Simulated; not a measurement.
# Pt3Au: levels at named points, part 2 of 3

Aim: the gap, band edges and levels at named points of Pt3Au.

DFT PBEsol, scalar-relativistic, plane waves, PAW. The steps go on from the part before.

**4. Relaxing cell and atoms**

The input, input.yaml:

```yaml
crystal:
  lattice:
    - [-3.9369689844, -3.9526147838, 3.9635516157]
    - [3.9364326922, 3.9688083746, 3.9792089143]
    - [-3.940430631, 3.9566127227, -3.9630153235]
  atoms:
    - { symbol: Au, position: [-0.0001219706, -7.1181e-06, -0.0014263023] }
    - { symbol: Au, position: [0.2503072296, -0.0012669803, 0.7488179473] }
    - { symbol: Au, position: [-0.00109502, 0.2505752262, 0.748670394] }
    - { symbol: Au, position: [0.5005837193, 0.00071389, 0.5022298346] }
    - { symbol: Pt, position: [0.2509763598, 0.2554354463, 0.4985642727] }
    - { symbol: Pt, position: [-6.3997e-05, 0.5000109942, 0.5001665902] }
    - { symbol: Pt, position: [0.7488957692, -0.0027820443, 0.2460369006] }
    - { symbol: Pt, position: [0.5044665676, 0.2523567653, 0.2537557648] }
    - { symbol: Pt, position: [0.2509547882, 0.5032153962, 0.2536663329] }
    - { symbol: Pt, position: [-0.0038014387, 0.7478335484, 0.2459893269] }
    - { symbol: Pt, position: [0.7533779915, 0.2577829784, 0.0105223444] }
    - { symbol: Pt, position: [0.5012860546, 0.5010501848, -0.0001372981] }
    - { symbol: Pt, position: [0.2527690119, 0.7484702251, 0.001551706] }
    - { symbol: Pt, position: [0.7497339483, 0.5024950525, 0.7513135404] }
    - { symbol: Pt, position: [0.4991053874, 0.7460405775, 0.7510903887] }
    - { symbol: Pt, position: [0.7426255988, 0.7380758579, 0.489188257] }
basis:
  ecutwfc: 420
kpoints:
  mp_grid: { grid: [6, 6, 6] }
hamiltonian:
  xc: pbesol
scf:
  occupations: { method: gaussian, width: 0.1 }
output:
  forces: true
  stress: true
  eigenvalues: true
relax:
  adjacent_minimum: "off"
  f_tol: 0.005
  max_steps: 80
  cell: { stress_tol: 0.05 }
```

Started as:

```console
$ dft run input.yaml --threads 4 --pin off --max-ram 10240MiB --backend cpu --events-out ev --progress --plain --runs-dir out
```

The program printed:

```text
Warning: RAYON_NUM_THREADS=4 ignored (pool sized by the plan → 4); use --threads N
Engine: dft, aarch64-unknown-linux-gnu
Pseudopotentials: kind: paw
Pseudopotential: Au, paw, valence charge 19, recommended cutoff 420 eV (normal), Au.paw
Pseudopotential: Pt, paw, valence charge 18, recommended cutoff 420 eV (normal), Pt.paw
Functional definition: PBEsol
  exchange = pbesol_x
  correlation = pbesol_c
Crystal: 16 atoms, lattice volume = 247.939 Å³
Basis set: ecut = 420 eV, 4875 PW (Γ), exchange–correlation on 96×96×96 points (8 copies of the dense FFT grid, shifted against one another)
Bands: 176, of which v1, the nominal top of the filled ones, is band 146 counted from 1 (145 counted from 0)
Symmetry: 1 space group operations
Space group: P1 (ITA 1), of the structure as read, at distance tolerance 6.3e-5 Å
k-points: 112 of 216 (time reversal used)
Non-local potential: Au, projectors of the file, l = 0: 3, l = 1: 2, l = 2: 2, l = 3: 1
Non-local potential: Pt, projectors of the file, l = 0: 3, l = 1: 2, l = 2: 2, l = 3: 1
PAW form: soft (Blöchl's): semilocal exchange-correlation on the pseudo side does not see the compensation charge
PAW frozen core: Au, regenerated for the run's functional, and the local potential with it (the file was generated under x = pbe(κ = 0.804, μ = 0.2195149727645171), c = pbe(β = 0.06672455060314922))
PAW frozen core: Pt, regenerated for the run's functional, and the local potential with it (the file was generated under x = pbe(κ = 0.804, μ = 0.2195149727645171), c = pbe(β = 0.06672455060314922))
PAW one-centre angular grid: Au, 590 points (default); XC on 64 Gauss nodes
PAW one-centre angular grid: Pt, 590 points (default); XC on 64 Gauss nodes
Initial density: superposition of atomic densities (neutral atoms: chi_scale 0, normalization atom), corrected by the library's trained network
Initial wavefunctions: pseudopotential atomic-orbital guess
Functional: x = pbesol(κ = 0.804, μ = 0.12345679012345678), c = pbesol(β = 0.046)
SCF iter   1: F=—  HF=-200633.414966 eV  |F-HF|=—  |Δ(HF+E_count)|=         —  Δρ=8.81e-3  dr2=2.35e-1  ethr=1.77e-3  ⟨swp⟩=5.0  Hψ=60967  notcnv=0  defer=1249
preconditioner: auto → Kerker (q_TF=auto, 2.804 Å⁻¹)  [metal: Δε(μ)=0.000 eV  Ē_g=9.242 eV  σ=0.100 eV  W_gap=0.00  n_scr=86 (ndim 8)  ℏωp=30.2 eV  f_vac=0.000  D(μ)=24.25/eV (n_scr^D=320)]
SCF iter   2: F=—  HF=-200633.391239 eV  |F-HF|=—  |Δ(HF+E_count)|=   2.37e-2  Δρ=4.48e-3  dr2=7.67e-2  ethr=8.05e-5  ⟨swp⟩=1.7  Hψ=27415  notcnv=0  defer=1349
SCF iter   3: F=—  HF=-200633.376989 eV  |F-HF|=—  |Δ(HF+E_count)|=   1.42e-2  Δρ=7.55e-4  dr2=4.65e-3  ethr=2.63e-5  ⟨swp⟩=2.0  Hψ=26078  notcnv=0  defer=1349
SCF iter   4: F=—  HF=-200633.376150 eV  |F-HF|=—  |Δ(HF+E_count)|=   8.39e-4  Δρ=1.73e-4  dr2=2.79e-4  ethr=1.59e-6  ⟨swp⟩=2.0  Hψ=25549  notcnv=0  defer=1349
SCF iter   5: F=—  HF=-200633.376098 eV  |F-HF|=—  |Δ(HF+E_count)|=   5.24e-5  Δρ=5.01e-5  dr2=7.02e-6  ethr=9.57e-8  ⟨swp⟩=2.0  Hψ=26331  notcnv=0  defer=1349
SCF iter   6: F=—  HF=-200633.375536 eV  |F-HF|=—  |Δ(HF+E_count)|=   5.62e-4  Δρ=1.22e-5  dr2=4.66e-7  ethr=2.40e-9  ⟨swp⟩=2.0  Hψ=26810  notcnv=0  defer=1354
SCF iter   7: F=-200633.375536 eV  HF=-200633.375536 eV  |F-HF|=1.47e-8  |Δ(HF+E_count)|=   6.25e-8  Δρ=3.66e-6  dr2=2.83e-8  ethr=3.42e-11  ⟨swp⟩=9.6  Hψ=85625  notcnv=0
SCF 1 converged in 7 iterations: F = -200633.375536 eV  dr2 = 2.83e-8
relax step   1: F+E_penalty+E_count = -200633.37553582 eV  Δ(F+E_penalty+E_count) = +0.000e0 eV  max|allowed force component| = 1.900e-2 eV/Å  Δτ_max = 0.0000 Å  P = +0.087 GPa  Ω = 247.939 Å³  (7 SCF iters, dr2 threshold 1.00e-7 eV, accepted)
[... 14 lines left out ...]
relax step   2: F+E_penalty+E_count = -200633.37558263 eV  Δ(F+E_penalty+E_count) = -4.681e-5 eV  max|allowed force component| = 1.720e-2 eV/Å  Δτ_max = 0.0030 Å  P = -0.189 GPa  Ω = 248.197 Å³  energy of the carried Pulay correction = -9.608e-5 eV  (6 SCF iters, dr2 threshold 8.66e-8 eV, accepted)
[... 13 lines left out ...]
relax step   3: F+E_penalty+E_count = -200633.37581822 eV  Δ(F+E_penalty+E_count) = -2.356e-4 eV  max|allowed force component| = 3.326e-3 eV/Å  Δτ_max = 0.0008 Å  P = +0.007 GPa  Ω = 248.009 Å³  energy of the carried Pulay correction = -2.604e-5 eV  (6 SCF iters, dr2 threshold 1.05e-7 eV, accepted)
[... 15 lines left out ...]
relax step   4: F+E_penalty+E_count = -200633.37585234 eV  Δ(F+E_penalty+E_count) = -3.411e-5 eV  max|allowed force component| = 3.328e-3 eV/Å  Δτ_max = 0.0000 Å  P = +0.007 GPa  Ω = 248.009 Å³  stress off target by 1.70e-2 GPa  SCF on the basis re-selected at this cell (its energy is not comparable with the rows above)  (7 SCF iters)
basis re-selected at this cell: Δ(F+E_penalty+E_count) = -3.411e-5 eV, ΔP = -0.000 GPa vs the last step (what re-selecting the basis moved, of the pressure what is left beyond the Pulay correction that the steps carried, after the strain that the cell walked since its last selection, with what the two solves' SCF thresholds leave and, on support functions, any second-order correction that the steps lacked; it is no measure of the basis error at this ecutwfc). This SCF's stress stands 1.70e-2 GPa from its target on what of the cell is left free (relax.cell.stress_tol is 5.00e-2 GPa) and its largest allowed force component is 3.33e-3 eV/Å (relax.f_tol is 5.00e-3 eV/Å): within both
SCF converged after 7 iterations
Free energy (F): -200633.375852 eV
Harris-Foulkes:  -200633.375852 eV  (|F-HF|=2.91e-11)
Internal energy: -200633.251739 eV  (E = F + TS)
E sigma→0 (E₀):  -200633.313796 eV
Entropy (-TS):   -0.124113 eV (-7.757 meV/atom)
Fermi energy:    22.407956 eV
--- Per-component energies (eV) ---
  E_band       = -2394.938905
  E_kinetic    = 10075.022755
  E_local      = -24290.754980  (includes V_loc(G=0)·N_el)
  E_nonlocal   = 2747.404366
  E_hartree    = 9372.891883
  E_xc         = -4031.598995
  E_vxc        = -4729.012306  (∫ρ·V_xc dr)
  E_paw        = -150057.737550  (= ΣΔE_a)
  E_vpaw       = -4943.390450  (= ΣTr[D̂ρ^β])
  E_aug_tail   = 0.007936  (compensation charges beyond the density's cutoff)
  E_ewald      = -44453.168845
  E_core_change = 4.681691  (= ΣΔE_core)
  E_smearing   = -0.124113  (= −TS)
  E_closure    = -0.000000  (closes the sum)
  Σ components = -200633.375852   (vs F -200633.375852, Δ=0.00e0)
--- Forces (eV/Å), atoms counted from 1 ---
  atom   1  Au    -0.00048293    -0.00053754    -0.00332819
  atom   2  Au    -0.00069874    -0.00034122    -0.00003426
  atom   3  Au    -0.00022450     0.00301950     0.00222072
  atom   4  Au    -0.00083763    -0.00097041    -0.00223067
  atom   5  Pt    -0.00049713     0.00261273     0.00056656
  atom   6  Pt     0.00056197     0.00281761     0.00053600
  atom   7  Pt    -0.00054649    -0.00297141     0.00158004
  atom   8  Pt     0.00112220    -0.00031127     0.00304157
  atom   9  Pt     0.00031199     0.00139435     0.00142848
  atom  10  Pt     0.00131226    -0.00138063    -0.00312424
  atom  11  Pt     0.00129962     0.00206159     0.00008984
  atom  12  Pt    -0.00192176    -0.00039037     0.00190421
  atom  13  Pt     0.00136708    -0.00233677    -0.00087224
  atom  14  Pt    -0.00051296     0.00114237     0.00042796
  atom  15  Pt    -0.00001126    -0.00061292     0.00036163
  atom  16  Pt    -0.00024173    -0.00319560    -0.00256742
  max |Σ_I F_I| component: 6.53e-9 eV/Å
--- Stress (GPa, compression-positive) ---
        0.014211       0.000453       0.001770
        0.000453      -0.001628      -0.012439
        0.001770      -0.012439       0.007943
  P = ⅓ Tr σ = 0.0068 GPa (0.068 kbar)
--- Band table (eV; the first three rows and the last of 112) ---
  k-point 0: bands = ["-83.1125", "-83.0954", "-83.0676", "-83.0615", "-75.8851", "-75.8789", "-75.8696", "-75.8598", "-75.8477", "-75.8387", "-75.8352", "-75.8310", "-75.8283", "-75.8229", "-75.8118", "-75.8008", "-34.5603", "-34.5444", "-34.5335", "-34.5236", "-34.5067", "-34.4821", "-34.4765", "-34.4734", "-34.4689", "-34.4513", "-34.4388", "-34.4057", "-30.2505", "-30.2378", "-30.2213", "-30.2015", "-30.1919", "-30.1598", "-30.1488", "-30.1431", "-30.1264", "-30.1237", "-30.1014", "-30.0846", "-30.0701", "-30.0696", "-30.0516", "-30.0429", "-30.0248", "-30.0158", "-30.0115", "-30.0031", "-30.0003", "-29.9930", "-29.9617", "-29.9585", "-29.9505", "-29.9470", "-29.9436", "-29.9345", "-29.9253", "-29.9213", "-29.9169", "-29.9105", "-29.8904", "-29.8871", "-29.8787", "-29.8707", "12.3438", "15.3580", "15.4323", "15.4962", "15.7958", "15.8171", "15.8286", "16.4279", "16.4817", "16.5094", "16.5130", "16.5455", "16.5717", "16.5979", "16.6462", "16.6539", "16.6909", "16.7307", "16.7370", "17.3811", "17.4556", "17.5404", "17.5667", "17.5931", "17.6266", "17.7030", "17.7667", "17.8047", "17.8074", "17.8607", "17.8789", "17.8879", "17.9210", "17.9244", "17.9346", "17.9728", "18.0083", "18.0269", "18.3235", "18.3626", "18.3751", "18.4230", "18.4451", "18.5879", "18.6563", "18.7146", "19.1746", "19.2080", "19.5336", "19.5737", "19.5892", "19.6177", "19.7588", "19.9569", "19.9991", "20.0371", "20.0577", "20.0769", "20.0906", "20.1280", "20.1657", "20.2598", "20.3475", "20.5365", "20.6313", "20.6542", "20.6996", "20.7196", "20.7643", "20.8575", "20.8772", "20.9214", "22.0311", "22.2255", "22.2968", "22.3462", "22.4716", "22.6557", "22.7030", "22.7816", "22.8549", "23.7511", "23.7759", "23.8385", "23.8882", "23.9025", "23.9671", "23.9943", "24.0386", "24.0521", "24.0551", "24.0944", "24.1501", "24.1581", "24.1853", "24.2092", "30.4550", "30.6144", "30.7465", "32.3426", "32.5536", "32.5678", "32.7341", "32.7545", "32.7611", "32.7758", "32.8023", "32.8255", "32.8805", "32.9003", "32.9458", "33.4843"]
[... 3 lines left out ...]
--- Relaxed structure (3 steps of the walk, 3 accepted, 1 SCFs on fresh bases) ---
  F+E_penalty+E_count = -200633.37585234 eV   max|allowed force component| = 3.328e-3 eV/Å   (the final SCF, on the basis selected at the relaxed cell)
  cell:  # Å, volume = 248.0089 Å³
    - [-3.9375248631712148, -3.954949096754284, 3.966559891441245]
    - [3.9381452460928665, 3.9655949927950758, 3.9778361426247604]
    - [-3.9417333738865734, 3.958540095222581, -3.967172733890092]
  atoms:
    - { symbol: Au, position: [-0.00018838896452673794, -0.00019700191102360728, -0.0015289016407367482] }
    - { symbol: Au, position: [0.2502013063973297, -0.001132224731951792, 0.7486318371798093] }
    - { symbol: Au, position: [-0.0012076384222768355, 0.2501824401772634, 0.7485437676202686] }
    - { symbol: Au, position: [0.5006024488742506, 0.0007950174125198211, 0.5021656036210855] }
    - { symbol: Pt, position: [0.2511692182280586, 0.2556929882586082, 0.4985460793816544] }
    - { symbol: Pt, position: [-0.00011689074735851836, 0.4997073842509092, 0.5001369122955264] }
    - { symbol: Pt, position: [0.7490140115704842, -0.0025242613685809434, 0.246389871800331] }
    - { symbol: Pt, position: [0.5042396503295491, 0.252218261671665, 0.2536220817582969] }
    - { symbol: Pt, position: [0.2508402998168346, 0.5029434549611885, 0.25335998399122206] }
    - { symbol: Pt, position: [-0.003494942021192049, 0.74795830265799, 0.2462270199302882] }
    - { symbol: Pt, position: [0.7534109944736411, 0.2576478830047017, 0.010559041239906012] }
    - { symbol: Pt, position: [0.5013595264051226, 0.5014117308032917, -9.596685512882578e-5] }
    - { symbol: Pt, position: [0.25286652381907443, 0.7487112266814814, 0.0015870890450227285] }
    - { symbol: Pt, position: [0.7497168089381934, 0.5023113751511726, 0.7514590076998868] }
    - { symbol: Pt, position: [0.49910256884619086, 0.7464200881251044, 0.751199675639995] }
    - { symbol: Pt, position: [0.7424845023566243, 0.7378533349556601, 0.4891968973925723] }
```

Wall time 12 min (4 threads of Arm Neoverse V1, shared host); peak memory 3.4 GiB.

Relaxation path:

```
step  E - E(step 1) (eV/cell)  largest force component (eV/Å)  pressure (GPa)  volume (Å³)
   1                   0.0000                          0.0190            0.09       247.94
   2                   0.0000                          0.0172           -0.19       248.20
   3                  -0.0003                          0.0033            0.01       248.01
   4                  -0.0003                          0.0033            0.01       248.01
```

Step 1 is the start. Step 4 repeats the geometry before it on a plane-wave basis chosen anew for that cell, so its energy need not be comparable with the rows above.

|  | before | after | change |
| --- | --- | --- | --- |
| a (Å) | 6.843 | 6.847 | 0.0 % |
| b (Å) | 6.862 | 6.860 | 0.0 % |
| c (Å) | 6.847 | 6.852 | +0.1 % |
| α (°) | 109.36 | 109.39 | 0.0 % |
| β (°) | 109.75 | 109.77 | 0.0 % |
| volume (Å³/atom) | 15.50 | 15.50 | 0.0 % |
| shortest distance (Å) | 2.731 | 2.729 | -0.1 % |
| space group (0.01 Å) | P1 | P1 | same |

(Continued in part 3 of 3.)
